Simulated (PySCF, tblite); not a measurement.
# C7H12BN: geometry, infrared bands and NMR shifts

What infrared bands and NMR shifts should C7H12BN (`[BH3-][n+]1ccc(CC)cc1`) show?

Computed with tblite 0.8.0 and PySCF 2.14.0, with density-fitted response routines of our own, on a single molecule in the gas phase. Atoms count from 0, in the outputs and in this text.

**1. Starting geometry**

21 atoms, charge 0, multiplicity 1; geometry from: force field or distance geometry start.

Bonds of the start (Å): B0–N1 1.54, N1–C2 1.36, C2–C3 1.37, C3–C4 1.39, C4–C5 1.48, C5–C6 1.50, C4–C7 1.37, C7–C8 1.38, C8–N1 1.36, B0–H9 1.21, B0–H10 1.18, B0–H11 1.20, C2–H12 1.11, C3–H13 1.09, C5–H14 1.14, C5–H15 1.12, C6–H16 1.12, C6–H17 1.12, C6–H18 1.10, C7–H19 1.08, C8–H20 1.08.

**2. Geometry optimisation with GFN2-xTB**

Job settings and geometry (Å):

```
{"job": {"kind": "relax", "xc": "GFN2-xTB", "basis": "xTB"}, "charge": 0, "multiplicity": 1}
B     -3.442200     0.206200     0.256800
N     -1.917100     0.155600     0.071200
C     -1.136900     1.233800     0.343100
C      0.227700     1.237900     0.187200
C      0.821300     0.054600    -0.223200
C      2.288400    -0.026400    -0.410600
C      3.048200    -0.458800     0.804200
C      0.074800    -1.065500    -0.499000
C     -1.295200    -0.986500    -0.333900
H     -3.932300     0.593800    -0.773700
H     -3.797500     0.967800     1.082700
H     -3.887600    -0.901100     0.416400
H     -1.590700     2.183800     0.689200
H      0.810600     2.129900     0.413500
H      2.745600     0.964100    -0.726100
H      2.562700    -0.734100    -1.229600
H      2.627300     0.034300     1.711900
H      4.118400    -0.153700     0.656800
H      3.060800    -1.555000     0.880100
H      0.491400    -2.001300    -0.830300
H     -1.886600    -1.862400    -0.546000
```

On the command line:

```sh
$ OMP_NUM_THREADS=1 python probes_run.py task.json out
```

This one command runs all jobs of the session in turn.

The log of the run:

```text
step      E/eV     max force
  0    -687.31682    2.393
  1    -687.51136    0.738
  2    -687.57592    0.527
  3    -687.63186    0.585
  4    -687.66963    0.422
  5    -687.68348    0.244
  6    -687.69242    0.171
  7    -687.69809    0.168
  8    -687.70312    0.163
  9    -687.70673    0.112
 10    -687.70875    0.084
 11    -687.70986    0.085
 12    -687.71094    0.089
 13    -687.71248    0.103
 14    -687.71456    0.126
 15    -687.71691    0.123
 16    -687.71908    0.130
 17    -687.72104    0.118
 18    -687.72287    0.089
 19    -687.72463    0.105
 20    -687.72628    0.088
 21    -687.72766    0.071
 22    -687.72872    0.071
 23    -687.72957    0.067
 24    -687.73031    0.059
 25    -687.73100    0.066
 26    -687.73171    0.056
 27    -687.73240    0.056
 28    -687.73302    0.057
 29    -687.73363    0.052
 30    -687.73428    0.065
 31    -687.73500    0.074
 32    -687.73569    0.056
 33    -687.73631    0.071
 34    -687.73693    0.073
 35    -687.73766    0.061
 36    -687.73851    0.078
 37    -687.73929    0.070
 38    -687.73986    0.046
 39    -687.74029    0.051
 40    -687.74068    0.058
 41    -687.74102    0.051
 42    -687.74135    0.046
 43    -687.74163    0.033
 44    -687.74188    0.028
 45    -687.74199    0.026
 46    -687.74211    0.023
 47    -687.74218    0.019
 48    -687.74225    0.021
 49    -687.74231    0.021
 50    -687.74237    0.022
 51    -687.74245    0.028
 52    -687.74254    0.022
 53    -687.74264    0.022
 54    -687.74273    0.018
 55    -687.74279    0.027
 56    -687.74285    0.025
 57    -687.74289    0.012
 58    -687.74292    0.012
 59    -687.74294    0.013
 60    -687.74297    0.016
 61    -687.74299    0.015
 62    -687.74302    0.014
 63    -687.74304    0.009
```

Relaxation path: (not every step is listed)

```csv
step,energy from step 0 (eV),largest force (eV/Å)
0,0.0000,2.3926
1,-0.1945,0.7383
2,-0.2591,0.5272
3,-0.3150,0.5855
4,-0.3528,0.4215
5,-0.3667,0.2444
6,-0.3756,0.1714
7,-0.3813,0.1676
8,-0.3863,0.1626
13,-0.3957,0.1029
18,-0.4060,0.0888
23,-0.4127,0.0667
28,-0.4162,0.0569
33,-0.4195,0.0706
38,-0.4230,0.0465
43,-0.4248,0.0333
48,-0.4254,0.0207
53,-0.4258,0.0220
58,-0.4261,0.0116
59,-0.4261,0.0125
60,-0.4262,0.0162
61,-0.4262,0.0150
62,-0.4262,0.0142
63,-0.4262,0.0090
```

Distances of close pairs at the start and the end, largest changes first:

```csv
bond,before (Å),after (Å),change (Å)
C5–H14,1.136,1.091,-0.044
C6–H17,1.123,1.087,-0.036
C5–C6,1.497,1.531,+0.035
N1–C8,1.362,1.330,-0.032
C2–H12,1.108,1.079,-0.029
C6–H16,1.115,1.088,-0.028
N1–C2,1.358,1.331,-0.028
C5–H15,1.117,1.092,-0.025
```

The final coordinates are the input of the step that follows.

**3. Harmonic vibrations with GFN2-xTB**

Job settings and geometry (Å):

```
{"job": {"kind": "ir", "xc": "GFN2-xTB", "basis": "xTB"}, "charge": 0, "multiplicity": 1}
B     -3.446275     0.180134     0.256645
N     -1.894178     0.126869     0.107308
C     -1.148368     1.202430     0.347963
C      0.218029     1.218932     0.161055
C      0.868870     0.075837    -0.296433
C      2.355553     0.032542    -0.467827
C      3.025744    -0.459987     0.817914
C      0.074387    -1.041719    -0.538406
C     -1.286705    -0.975101    -0.324966
H     -3.833445     0.584902    -0.803073
H     -3.706537     0.948279     1.130816
H     -3.836653    -0.926952     0.465724
H     -1.680797     2.073765     0.697802
H      0.776268     2.118519     0.371228
H      2.728389     1.029513    -0.709079
H      2.613164    -0.640723    -1.287561
H      2.795642     0.205883     1.646529
H      4.104639    -0.493445     0.689454
H      2.675346    -1.457773     1.072047
H      0.516154    -1.960645    -0.892527
H     -1.928146    -1.824318    -0.504042
```

The log of the run:

```text
mode    cm-1     km/mol
  1      26.8      0.25
  2      43.7      0.99
  3      82.6      6.74
  4     181.1      5.94
  5     198.1      0.72
  6     284.5      7.07
  7     328.3      0.62
  8     362.1      0.01
  9     375.1      2.74
 10     436.2      3.07
 11     529.9      3.43
 12     633.7      0.33
 13     644.6     23.08
 14     696.2      0.95
 15     803.7     31.12
 16     822.8      4.44
 17     825.6      4.46
 18     886.4      0.24
 19     900.3     44.65
 20     915.7     28.83
 21     917.1      0.05
 22     926.9      0.34
 23    1011.1     17.17
 24    1037.5      0.71
 25    1063.1      0.03
 26    1076.7     14.05
 27    1085.2      0.14
 28    1128.0      0.01
 29    1152.1     69.58
 30    1195.4     10.61
 31    1214.2     14.69
 32    1227.3      0.15
 33    1238.1     19.35
 34    1250.9     79.92
 35    1267.9      0.36
 36    1315.0      0.57
 37    1319.0      0.06
 38    1406.1      5.58
 39    1409.6      1.38
 40    1467.5     46.63
 41    1482.9      0.59
 42    1496.4      5.28
 43    1502.5      6.17
 44    1553.6      3.09
 45    1592.7      1.98
 46    2365.0    230.83
 47    2431.4    259.50
 48    2449.2    249.10
 49    2983.5     20.61
 50    2991.3     26.88
 51    3038.0     34.90
 52    3040.6     38.19
 53    3044.4     32.84
 54    3092.7      8.90
 55    3093.4      9.20
 56    3103.1     12.11
 57    3104.4      9.81
```

Which atoms move in the most intense modes:

```csv
cm⁻¹,km/mol,atoms
900,44.6,"H9 36 %, B0 18 %, N1 14 %, H10 12 %"
1152,69.6,"H9 22 %, H10 20 %, H11 20 %"
1251,79.9,"H10 34 %, H11 33 %"
1468,46.6,"C4 20 %, C2 13 %, C8 13 %"
2365,230.8,H9 88 %
2431,259.5,"H10 50 %, H11 40 %"
2449,249.1,"H11 52 %, H10 41 %"
3041,38.2,"H18 34 %, H16 32 %, H17 25 %"
```

**4. Nuclear shieldings: PBE0/pcSseg-1**

The job, as its differences from that of step 3:

```diff
@@ -1,2 +1,2 @@
-{"job": {"kind": "ir", "xc": "GFN2-xTB", "basis": "xTB"}, "charge": 0, "multiplicity": 1}
+{"job": {"kind": "nmr", "xc": "PBE0", "basis": "pcSseg-1"}, "charge": 0, "multiplicity": 1}
 B     -3.446275     0.180134     0.256645
```

Level: GIAO PBE0/pcSseg-1 NMR shielding, non-relativistic, gas phase.

The log of the run:

```text
coarse grid: 17192 points
cycle   1  E = -352.9802081569  dE =  1.386e+00  |g| = 4.468e-01  |ddm| = 4.123e+00
cycle   2  E = -352.9921911535  dE = -1.198e-02  |g| = 4.273e-01  |ddm| = 9.966e-01
cycle   3  E = -353.0425130547  dE = -5.032e-02  |g| = 8.043e-02  |ddm| = 4.342e-01
cycle   4  E = -353.0437778307  dE = -1.265e-03  |g| = 4.491e-02  |ddm| = 1.219e-01
cycle   5  E = -353.0442974512  dE = -5.196e-04  |g| = 1.420e-02  |ddm| = 4.817e-02
cycle   6  E = -353.0443417565  dE = -4.431e-05  |g| = 2.342e-03  |ddm| = 1.229e-02
cycle   7  E = -353.0443427553  dE = -9.988e-07  |g| = 8.786e-04  |ddm| = 2.081e-03
final grid: 165120 points
cycle   8  E = -353.0942469510  dE = -6.267e-05  |g| = 8.171e-03  |ddm| = 5.695e-02
cycle   9  E = -353.0942458276  dE =  1.123e-06  |g| = 8.667e-03  |ddm| = 1.616e-02
cycle  10  E = -353.0942650617  dE = -1.923e-05  |g| = 1.351e-03  |ddm| = 7.852e-03
cycle  11  E = -353.0942654295  dE = -3.678e-07  |g| = 4.159e-04  |ddm| = 1.206e-03
cycle  12  E = -353.0942654648  dE = -3.536e-08  |g| = 1.375e-04  |ddm| = 4.543e-04
cycle  13  E = -353.0942654698  dE = -4.953e-09  |g| = 4.339e-05  |ddm| = 1.698e-04
cycle  14  E = -353.0942654702  dE = -4.583e-10  |g| = 1.106e-05  |ddm| = 4.480e-05
converged SCF energy = -353.0942654702

GIAO shielding tensors (ppm)
atom      isotropic    diamagn.    paramagn.     s11        s22        s33       span
  0 B      120.696     184.857     -64.161     95.052    112.905    154.131     59.079
  1 N      -15.608     333.031    -348.639   -162.452   -144.949    260.578    423.030
  2 C       33.024     251.472    -218.448    -64.181     21.161    142.092    206.273
  3 C       56.843     256.565    -199.722    -48.691     54.620    164.600    213.290
  4 C       23.579     263.933    -240.354    -72.806    -37.990    181.535    254.341
  5 C      152.751     245.846     -93.095    141.458    144.781    172.015     30.557
  6 C      165.570     245.952     -80.382    154.645    156.365    185.700     31.055
  7 C       56.771     256.727    -199.956    -48.990     53.824    165.478    214.468
  8 C       33.099     251.634    -218.535    -64.354     22.529    141.122    205.475
  9 H       28.527      28.121       0.405     25.171     26.814     33.594      8.423
 10 H       28.884      28.726       0.159     25.187     28.534     32.932      7.745
 11 H       28.958      28.735       0.223     25.261     28.659     32.954      7.693
 12 H       22.796      31.437      -8.641     18.099     22.128     28.161     10.062
 13 H       24.379      34.037      -9.658     21.127     23.011     28.999      7.872
 14 H       29.026      30.652      -1.627     24.882     28.062     34.133      9.251
 15 H       28.978      30.567      -1.589     24.963     27.887     34.085      9.123
 16 H       30.591      29.675       0.916     26.142     29.913     35.718      9.576
 17 H       30.209      26.545       3.664     26.246     26.444     37.937     11.691
 18 H       30.596      29.749       0.847     26.062     29.999     35.726      9.663
 19 H       24.379      34.141      -9.762     21.140     22.936     29.062      7.922
 20 H       22.783      31.631      -8.848     18.087     22.144     28.120     10.033
```

It took 52 s on 1 thread of Arm Neoverse V1, shared host; peak memory 0.93 GiB.

The references, computed at this level on geometries of the same kind, shield at (ppm): ¹H TMS 31.72, ¹³C TMS 186.9, ¹⁵N NH3 267.7, ¹¹B BF3·OEt2 100.1. Their shielding less the atom's gives the shift. The references are single molecules in the gas phase, so shifts against H2O, NH3, PH3, H3PO4 or CFCl3 are not on the usual liquid scales and can be off by tens of ppm. Atoms listed in one row are averaged.

```csv
atoms,environment,σ (ppm),δ (ppm),δ scaled to CDCl3
C4,substituted aromatic carbon,23.6,163.3,157.5
"C2, C8",aromatic CH next to a ring nitrogen,33.1,153.9,148.3
"C3, C7",aromatic CH,56.8,130.1,125.1
C5,sp3 CH2 on an aromatic ring,152.8,34.2,31.4
C6,methyl carbon,165.6,21.4,18.9
"H12, H20",hydrogen on an aromatic CH next to a ring nitrogen,22.79,8.93,8.52
"H13, H19",hydrogen on an aromatic CH,24.38,7.34,7.02
"H9, H10, H11",hydrogen on a boron bonded to N,28.79,2.93,–
"H14, H15",hydrogen on an sp3 CH2 on an aromatic ring,29.00,2.72,2.66
"H16, H17, H18",hydrogen on a methyl carbon,30.47,1.25,1.29
B0,"boron bonded to N, 3 H",120.7,-20.6,–
N1,donor nitrogen of a Lewis adduct,-15.6,283.3,–
```

The scaled column applies a straight-line fit of computed shieldings to shifts measured in CDCl3 (root-mean-square error 0.16 ppm for H, 1.9 ppm for C).

Charges from the same density, by scheme (e):

```csv
atoms,Mulliken,IAO,Hirshfeld,ESP fit
B0,-0.04,-0.41,-0.11,-0.16
N1,-0.53,-0.01,0.02,0.22
"C2, C8",0.29,0.01,0.06,-0.06
"C3, C7",-0.14,-0.17,-0.04,-0.20
C4,-0.19,0.06,0.04,0.02
C5,-0.12,-0.26,-0.06,0.06
C6,-0.27,-0.41,-0.11,-0.12
```

Mayer bond orders: B0–N1 0.62, N1–C2 1.30, C2–C3 1.43, C3–C4 1.36, C4–C5 1.06, C5–C6 1.03, C4–C7 1.36, C7–C8 1.43, C8–N1 1.30.

Ring of atoms N1, C2, C3, C4, C7, C8: NICS(0) -7.6, NICS(1) -10.5, NICS(1)zz -25.6 ppm (means of both faces).

**5. Summary of results**

| quantity | value |
| --- | --- |
| strongest single infrared mode (GFN2-xTB) | 2431 cm⁻¹, 260 km/mol |
| zero-point energy (GFN2-xTB) | 108.7 kcal/mol |
| ¹³C shifts against TMS (PBE0/pcSseg-1, means over atoms taken as alike) | 163.3, 153.9, 130.1, 34.2, 21.4 ppm |
| ¹H shifts against TMS (PBE0/pcSseg-1, means over atoms taken as alike) | 8.93, 7.34, 2.93, 2.72, 1.25 ppm |
| ¹¹B shifts against BF3·OEt2 (PBE0/pcSseg-1) | -20.6 ppm |
| ¹⁵N shifts against NH3 (PBE0/pcSseg-1) | 283.3 ppm |

Over 63 steps the energy fell by 0.426 eV; of the close pairs, C5–H14 changed most, 1.136 to 1.091 Å. No mode is imaginary among the 57: a minimum at this level. The strongest single mode, at 2431 cm⁻¹, moves mainly H10 and H11. Unscaled tight-binding wavenumbers are off by several per cent, some by more. Its intensities can rank the bands wrongly. At PBE0/pcSseg-1: Shielding is most anisotropic at N1 (span 423 ppm, paramagnetic term -349 ppm). NICS(1)zz of -26 ppm above the planar ring from N1 marks a diatropic (aromatic) ring current.
